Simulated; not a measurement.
# TaBr4: a closer look at a trial structure, part 2 of 2

This session takes a relaxed cell of TaBr4 and sets out to get its elastic tensor and see how the gap depends on the functional.

DFT PBE, scalar-relativistic, plane waves, PAW.

## (3) Level of theory: r2SCAN

input.yaml

```yaml
crystal:
  lattice:
    - [4.8070219, -5.6420129, 0.0]
    - [4.8070219, 5.6420129, 0.0]
    - [0.0, 0.0, 3.5488089]
  atoms:
    - { symbol: Ta, position: [0.5, 0.5, 0.5] }
    - { symbol: Br, position: [0.7189, 0.2811, 0.5] }
    - { symbol: Br, position: [0.296205, 0.296205, 0.0] }
    - { symbol: Br, position: [0.703795, 0.703795, 0.0] }
    - { symbol: Br, position: [0.2811, 0.7189, 0.5] }
basis:
  ecutwfc: 500
kpoints:
  mp_grid: { grid: [6, 6, 10] }
  band_path:
    path:
      - [[0.0, 0.0, 0.0], [-0.5, 0.5, 0.0], [-0.43147803, 0.56852197, 0.0]]
      - [[0.43147803, 0.43147803, 0.0], [0.0, 0.0, 0.0], [0.0, 0.0, 0.5], [0.43147803, 0.43147803, 0.5]]
      - [[-0.43147803, 0.56852197, 0.5], [-0.5, 0.5, 0.5], [-0.5, 0.5, 0.0]]
      - [[0.0, 0.0, 0.0], [0.0, 0.5, 0.0], [0.0, 0.5, 0.5], [0.0, 0.0, 0.5], [-0.5, 0.5, 0.5]]
    npoints: 14
hamiltonian:
  xc: r2scan
scf:
  occupations: { method: gaussian, width: 0.1 }
  n_extra_bands: 12
output:
  forces: true
  stress: true
  eigenvalues: true
  populations: true
  dos: { projected: true, de: 0.02, nscf_kmesh: { grid: [8, 8, 12] } }
  bader: true
  write_density: true
  write_potential: true
  elf: true
  volumetric_format: npy
```

The run is started by

```sh
> dft run input.yaml --threads 1 --pin off --max-ram 3072MiB --backend cpu --events-out ev --progress --plain --runs-dir out
```

Output:

```text
Warning: RAYON_NUM_THREADS=1 ignored (pool sized by the plan → 1); use --threads N
scf.n_extra_bands = 12 over 21 filled bands (N_el = 41.0): the run solves 33 bands
Engine: dft, aarch64-unknown-linux-gnu
Pseudopotentials: kind: paw
Pseudopotential: Ta, paw, valence charge 13, recommended cutoff 500 eV (meta_gga), Ta.paw
Pseudopotential: Br, paw, valence charge 7, recommended cutoff 500 eV (meta_gga), Br.paw
Functional definition: r2SCAN
  parameter k0 = 0.174
  parameter k1 = 0.065
  parameter a1 = 4.9479
  exchange = r2scan_x(k0 = k0, k1 = k1, a1 = a1)
  correlation = r2scan_c
Crystal: 5 atoms, lattice volume = 192.496 Å³
Basis set: ecut = 500 eV, 4889 PW (Γ), exchange–correlation on 240×240×108 points (64 copies of the dense FFT grid, shifted against one another)
Bands: 33, of which v1, the nominal top of the filled ones, is band 21 counted from 1 (20 counted from 0)
Symmetry: 8 space group operations
Space group: Cmmm (ITA 65), of the structure as read, at distance tolerance 5.8e-5 Å
k-points: 78 of 360
Non-local potential: Ta, projectors of the file, l = 0: 3, l = 1: 2, l = 2: 2, l = 3: 1
Non-local potential: Br, projectors of the file, l = 0: 2, l = 1: 2, l = 2: 2
PAW form: soft (Blöchl's): semilocal exchange-correlation on the pseudo side does not see the compensation charge
PAW frozen core: Ta, regenerated for the run's functional (the file was generated under x = pbe(κ = 0.804, μ = 0.2195149727645171), c = pbe(β = 0.06672455060314922))
PAW frozen core: Br, regenerated for the run's functional (the file was generated under x = pbe(κ = 0.804, μ = 0.2195149727645171), c = pbe(β = 0.06672455060314922))
PAW one-centre angular grid: Ta, 590 points (default); XC on 160 Gauss nodes
PAW one-centre angular grid: Br, 302 points (default); XC on 160 Gauss nodes
Initial density: superposition of atomic densities (neutral atoms: chi_scale 0, normalization atom), corrected by the library's trained network
Initial wavefunctions: pseudopotential atomic-orbital guess
Functional: x = r2scan, c = r2scan; τ floored in thin density (d = 2e-4 eV/Å³)
SCF iter   1: F=—  HF=-21120.674293 eV  |F-HF|=—  |Δ(HF+E_count)|=         —  Δρ=6.32e-3  dr2=2.89e-1  dr2_τ=4.09e-2  ethr=1.77e-3  ⟨swp⟩=6.8  Hψ=13798  notcnv=0  defer=135
preconditioner: auto → Resta (q_TF=auto, 2.108 Å⁻¹)  ε∞=2.6  [insulator: Δε(μ)=0.367 eV  Ē_g=12.221 eV  σ=0.100 eV  W_gap=0.98  n_scr=34 (ndim 8)  ℏωp=15.4 eV  f_vac=0.247  D(μ)=0.02/eV (n_scr^D=0)  ε∞_Penn≈2.6]
SCF iter   2: F=—  HF=-21120.675611 eV  |F-HF|=—  |Δ(HF+E_count)|=   1.32e-3  Δρ=3.39e-3  dr2=5.19e-2  dr2_τ=1.42e-2  ethr=7.05e-4  ⟨swp⟩=3.6  Hψ=4602  notcnv=0  defer=604
SCF iter   3: F=—  HF=-21120.670488 eV  |F-HF|=—  |Δ(HF+E_count)|=   5.12e-3  Δρ=1.47e-3  dr2=3.76e-3  dr2_τ=1.51e-4  ethr=1.27e-4  ⟨swp⟩=2.0  Hψ=2759  notcnv=0  defer=604
SCF iter   4: F=—  HF=-21120.671735 eV  |F-HF|=—  |Δ(HF+E_count)|=   1.25e-3  Δρ=2.77e-4  dr2=1.98e-4  dr2_τ=3.10e-5  ethr=9.16e-6  ⟨swp⟩=2.5  Hψ=3435  notcnv=0  defer=604
SCF iter   5: F=—  HF=-21120.671787 eV  |F-HF|=—  |Δ(HF+E_count)|=   5.18e-5  Δρ=7.26e-5  dr2=1.53e-5  dr2_τ=3.90e-7  ethr=4.84e-7  ⟨swp⟩=2.3  Hψ=3076  notcnv=0  defer=604
SCF iter   6: F=—  HF=-21120.671993 eV  |F-HF|=—  |Δ(HF+E_count)|=   2.06e-4  Δρ=1.46e-5  dr2=1.15e-6  dr2_τ=4.13e-8  ethr=3.72e-8  ⟨swp⟩=2.1  Hψ=3674  notcnv=0  defer=604
SCF iter   7: F=-21120.671995 eV  HF=-21120.671995 eV  |F-HF|=8.95e-8  |Δ(HF+E_count)|=   1.50e-6  Δρ=3.36e-6  dr2=5.68e-8  dr2_τ=2.67e-9  ethr=2.44e-10  ⟨swp⟩=18.0  Hψ=23741  notcnv=0
SCF 1 converged in 7 iterations: F = -21120.671995 eV  dr2 = 5.68e-8
NSCF: frozen V_eff on 158 k-points
NSCF: frozen V_eff on 147 k-points
WARN: The input density's exchange-correlation potential varies sharply where the density is thin. Do not read a vacuum level from v_tot or v_xc, or from such a field of the output density. On a cell that repeats whose density bears no net charge and no dipole along the vacuum's axis use v_es (v_loc + v_h of the components); under efield.dipole_correction with no amplitude use v_es + v_field, which holds any external_charges[].barrier, or the levels of the report's work_function block, which leave it out; under a non-zero efield.amplitude the vacuum is tilted and has no level; on a cell that repeats and bears such a dipole with no correction it is tilted too, and efield.dipole_correction with no amplitude gives each side of its ramp a level where efield: is served; in a cell that repeats whose density bears a net charge (total_charge, or a fill off its count) it is curved and has none; of a slab under crystal.periodic whose density bears no net charge use v_es, which has a level on each side, short of where the two are joined; of another it falls or rises all the way out and has none; of a slab beside external_charges read slab_vacuum_level instead, which it has where they leave it neutral. The grid or the basis barely resolves most such structure, and the values can differ between equally converged runs; as a rule a tighter scf.convergence.dr2_threshold does not remove it. Where the density itself ripples (under the LDA too) a higher basis.ecutwfc lessens it. The files hold the spikes' plane waves up to the density's cutoff. Files: v_tot and the like, and their columns of v_z.tsv (output.write_potential); v_xc and the like, and their columns of v_comp_z.tsv (output.write_potential_components); where files of the output density stand in their place, no point of their own thin density is over the threshold below, and this is of outcome.potential() and, of a run that writes arrays (npy), the arrays of these names. Measured: with its Gaussian average of σ = 0.25 Å subtracted twice, the exchange-correlation potential is over 0.1 eV at 26 of the grid points where the equally averaged density (valence and model cores) is under 1e-3 e/Å³, and 2.34 eV at the most among them, at an averaged density of 9.9e-4 e/Å³. See output.write_potential in the manual, Limitations
SCF converged after 7 iterations
Free energy (F): -21120.671995 eV
Harris-Foulkes:  -21120.671995 eV  (|F-HF|=8.95e-8)
Internal energy: -21120.671960 eV  (E = F + TS)
E sigma→0 (E₀):  -21120.671977 eV
Entropy (-TS):   -0.000035 eV (-0.007 meV/atom)
Fermi energy:    3.136737 eV
--- Per-component energies (eV) ---
  E_band       = -474.941214
  E_kinetic    = 898.067135
  E_local      = -3416.005007  (includes V_loc(G=0)·N_el)
  E_nonlocal   = 293.452231
  E_hartree    = 1276.848005
  E_xc         = -1204.491860
  E_vxc        = -676.120759  (∫ρ·V_xc dr)
  E_paw        = -17503.379730  (= ΣΔE_a)
  E_vpaw       = -162.449420  (= ΣTr[D̂ρ^β])
  E_aug_tail   = 0.000078  (compensation charges beyond the density's cutoff)
  E_vtau       = 34.418756  (kinetic-family band-sum trace: ∫τ·v_τ [+ j·A + Jᵃ·Aᵃ] dr)
  E_ewald      = -1463.773757
  E_core_change = -1.389055  (= ΣΔE_core)
  E_smearing   = -0.000035  (= −TS)
  E_closure    = -0.000000  (closes the sum)
  Σ components = -21120.671995   (vs F -21120.671995, Δ=0.00e0)
--- Forces (eV/Å), atoms counted from 1 ---
  atom   1  Ta     0.00000000    -0.00000000     0.00000000
  atom   2  Br     0.00000000     0.17367785     0.00000000
  atom   3  Br     0.16306477     0.00000000    -0.00000000
  atom   4  Br    -0.16306477    -0.00000000     0.00000000
  atom   5  Br     0.00000000    -0.17367785    -0.00000000
  max |Σ_I F_I| component: 2.78e-17 eV/Å
--- Stress (GPa, compression-positive) ---
       -0.829682       0.000000       0.000000
        0.000000      -1.037191      -0.000000
        0.000000      -0.000000      -0.602948
  P = ⅓ Tr σ = -0.8233 GPa (-8.233 kbar)
--- Band table (eV; the first three rows and the last of 78) ---
  k-point 0: bands = ["-68.7893", "-34.7387", "-34.4559", "-34.4555", "-14.0569", "-13.5546", "-13.0092", "-12.8323", "-3.5725", "-2.2597", "-2.2436", "-1.7470", "-1.4619", "-1.2628", "-0.1312", "0.1464", "0.2302", "0.5357", "0.7387", "1.3285", "1.8274", "3.9192", "4.3140", "5.6376", "6.0596", "6.9778", "8.3326", "8.8231", "8.8944", "10.8856", "10.9014", "11.4081", "11.8222"]
  k-point 1: bands = ["-68.7890", "-34.7380", "-34.4655", "-34.4542", "-13.9981", "-13.5465", "-12.9875", "-12.8031", "-3.4639", "-2.2164", "-2.1773", "-1.7903", "-1.7297", "-1.1112", "-0.6655", "-0.0162", "0.2254", "0.5646", "0.7131", "1.0232", "2.2060", "3.8908", "4.1966", "5.4684", "6.3187", "7.0573", "8.4941", "9.2256", "9.3283", "10.8710", "11.0465", "11.6582", "11.8989"]
  k-point 2: bands = ["-68.7883", "-34.7361", "-34.4917", "-34.4496", "-13.8367", "-13.5254", "-12.9328", "-12.7245", "-3.1879", "-2.1875", "-2.1458", "-1.9359", "-1.7330", "-1.6274", "-1.1437", "-0.4636", "0.3310", "0.3683", "0.5411", "0.6123", "2.8664", "3.8186", "3.9406", "5.4215", "6.5029", "7.5600", "8.8788", "10.0140", "10.2648", "10.8506", "10.8768", "11.5488", "12.2046"]
  k-point 77: bands = ["-68.7865", "-34.7312", "-34.5596", "-34.4377", "-13.4728", "-13.3250", "-12.8197", "-12.5181", "-3.6693", "-2.4665", "-2.4626", "-2.1318", "-2.0877", "-2.0639", "-0.5204", "-0.4510", "-0.4082", "-0.3393", "0.3030", "0.3091", "3.3236", "3.6825", "4.6140", "6.1409", "6.7024", "8.0824", "8.1231", "8.7707", "9.1284", "10.2184", "11.2384", "11.3227", "11.4688"]
--- Löwdin populations: 5 sites ---
  site symbol       q [e]
     0     Ta     12.2228
     1     Br      7.1821
     2     Br      7.1019
     3     Br      7.1019
     4     Br      7.1821
  spilling = 0.005104 (of n_electrons = 41.000000)
--- Bader charges: 5 sites ---
  site symbol  charge [e]  shift [e]
     0     Ta      2.0338     0.0053
     1     Br     -0.4813     0.0009
     2     Br     -0.5356     0.0018
     3     Br     -0.5356     0.0018
     4     Br     -0.4813     0.0009
  estimated error of the sums over rays = 7.6e-4 e
```

Run time: 3.9 min. Hardware: 1 thread of Arm Neoverse V1, shared host; peak memory 1.3 GiB.

By site:

```csv
atom,Löwdin electrons,Bader charge (e),Bader volume (Å³)
Ta1,12.22,+2.03,13.6
Br2,7.18,-0.48,39.0
Br3,7.10,-0.54,35.8
Br4,7.10,-0.54,35.8
Br5,7.18,-0.48,39.0
```

The Löwdin counts miss 0.21 of the 41 electrons, which the atomic orbitals do not span, so they are no charges.

From bands.tsv, the levels nearest the Fermi level at the path's corners, in eV from the Fermi level:

```tsv
point	band 17	band 18	band 19	band 20	band 21	band 22	band 23	band 24
Γ	-2.91	-2.60	-2.40	-1.81	-1.31	0.78	1.18	2.50
Y	-3.25	-2.62	-2.62	-1.82	-1.30	1.15	1.18	2.33
C0	-3.25	-2.62	-2.61	-1.82	-1.30	1.13	1.18	2.37
Σ0	-3.25	-2.62	-2.61	-1.82	-1.30	1.13	1.18	2.37
Γ	-2.91	-2.60	-2.40	-1.81	-1.31	0.78	1.18	2.50
Z	-3.62	-3.55	-3.04	-2.70	0.42	0.55	1.49	2.59
A0	-3.55	-3.48	-2.84	-2.83	0.20	0.55	1.48	2.99
E0	-3.55	-3.48	-2.84	-2.83	0.20	0.55	1.48	2.99
T	-3.54	-3.48	-2.83	-2.83	0.19	0.55	1.48	3.00
Y	-3.25	-2.62	-2.62	-1.82	-1.30	1.15	1.18	2.33
Γ	-2.91	-2.60	-2.40	-1.81	-1.31	0.78	1.18	2.50
S	-2.94	-2.61	-2.52	-1.82	-1.29	0.93	1.18	2.50
R	-3.61	-3.48	-2.93	-2.78	0.30	0.54	1.48	2.86
Z	-3.62	-3.55	-3.04	-2.70	0.42	0.55	1.49	2.59
T	-3.54	-3.48	-2.83	-2.83	0.19	0.55	1.48	3.00
```

States per cell in windows of 1 eV, from dos.tsv and pdos.tsv (zero at the Fermi level):

| from | to | total | Ta 5d | Br 4p |
| --- | --- | --- | --- | --- |
| -6 | -5 | 7.13 | 1.47 | 5.43 |
| -5 | -4 | 4.21 | 0.48 | 3.64 |
| -4 | -3 | 5.74 | 0.20 | 5.47 |
| -3 | -2 | 4.77 | 0.15 | 4.60 |
| -2 | -1 | 0.54 | 0.32 | 0.21 |
| -1 | 0 | 0.61 | 0.47 | 0.13 |
| 0 | 1 | 4.26 | 3.11 | 1.04 |
| 1 | 2 | 0.73 | 0.60 | 0.11 |
| 2 | 3 | 2.61 | 1.46 | 0.75 |
| 3 | 4 | 1.45 | 0.75 | 0.44 |
| 4 | 5 | 0.58 | 0.03 | 0.08 |
| 5 | 6 | 3.46 | 0.08 | 0.29 |

A further 18 or so states lie below the table's range.

The maps below are laid out on this run's own conventional cell (a, b, c = 9.614, 11.284, 3.549 Å).

Density in a lattice plane of the grid's cell (edges 9.61 and 11.28 Å, at 0.500 of the third edge), which holds Ta and Br.

Values in e/Å³, 12 rows by 10 columns:
```
0.01 0.00 0.01 0.04 0.16 0.99 0.16 0.04 0.01 0.00
0.20 0.06 0.01 0.02 0.41 1.13 0.41 0.02 0.01 0.06
0.66 0.53 0.02 0.02 0.53 0.66 0.53 0.02 0.02 0.53
1.13 0.41 0.02 0.01 0.06 0.20 0.06 0.01 0.02 0.41
0.99 0.16 0.04 0.01 0.00 0.01 0.00 0.01 0.04 0.16
2.99 0.82 0.10 0.02 0.00 0.00 0.00 0.02 0.10 0.82
0.99 0.16 0.04 0.01 0.00 0.01 0.00 0.01 0.04 0.16
1.13 0.41 0.02 0.01 0.06 0.20 0.06 0.01 0.02 0.41
0.66 0.53 0.02 0.02 0.53 0.66 0.53 0.02 0.02 0.53
0.20 0.06 0.01 0.02 0.41 1.13 0.41 0.02 0.01 0.06
0.01 0.00 0.01 0.04 0.16 0.99 0.16 0.04 0.01 0.00
0.00 0.00 0.02 0.10 0.82 2.99 0.82 0.10 0.02 0.00
```
Columns run along the first of these edges and rows up along the second, over one cell in 10 and 12 even steps from the bottom left corner. Atoms in the plane (fractional): Ta at (0.00, 0.50), Ta at (0.50, 0.00), Br at (0.00, 0.28), Br at (0.50, 0.78), Br at (0.00, 0.72), Br at (0.50, 0.22).

ELF in the same plane.

Ten even steps from '0' (0.00) to '9' (0.89):
```
00000001178711000000
10000000233320000000
76300003899983000036
99850017950597100589
17971017971797101797
05971005899985001795
99830000367630000389
33200000001000000023
87110000000000000117
07521000000000001257
87110000000000000117
33200000001000000023
99830000367630000389
05971005899985001795
17971017971797101797
99850017950597100589
76300003899983000036
10000000233320000000
00000001178711000000
00000012570752100000
```
Columns run along the first of these edges and rows up along the second, over one cell in 20 and 20 even steps from the bottom left corner. Atoms in the plane (fractional): Ta at (0.00, 0.50), Ta at (0.50, 0.00), Br at (0.00, 0.28), Br at (0.50, 0.78), Br at (0.00, 0.72), Br at (0.50, 0.22).

Both are smooth fields of the valence electrons: close to the nuclei they are not physical.

Outside the cores ELF peaks at 0.92 beside Br, off the lines to its neighbours, 0.9 Å from Br; 0.90 in the shell around Br, 0.9 Å from Br; 0.88 on the Br–Ta line, 0.9 Å from Br.

## (4) The levels side by side

```csv
level,gap (eV),pressure (GPa),CPU time,against the first
PBE,0.00,0.0,2.1 min,× 1
r2SCAN,0.00,-0.8,3.9 min,× 1.8
```

All at the geometry relaxed with the first.

## (5) What came out

This closing draws on all 2 parts.

| quantity | value |
| --- | --- |
| gap (r2SCAN) | none (metal) |
| states at the Fermi level (r2SCAN) | 0.79 per eV per cell |
| Bader charges (r2SCAN) | Ta +2.03, Br -0.54 to -0.48 e |

In words: All levels find a metal. At this fixed cell r2SCAN gives -0.8 GPa, so it would relax to a smaller volume. These runs have no spin-orbit coupling; with Ta it would split and shift bands. Spin polarisation is off in the runs that give these values; a magnetic solution could lie lower.
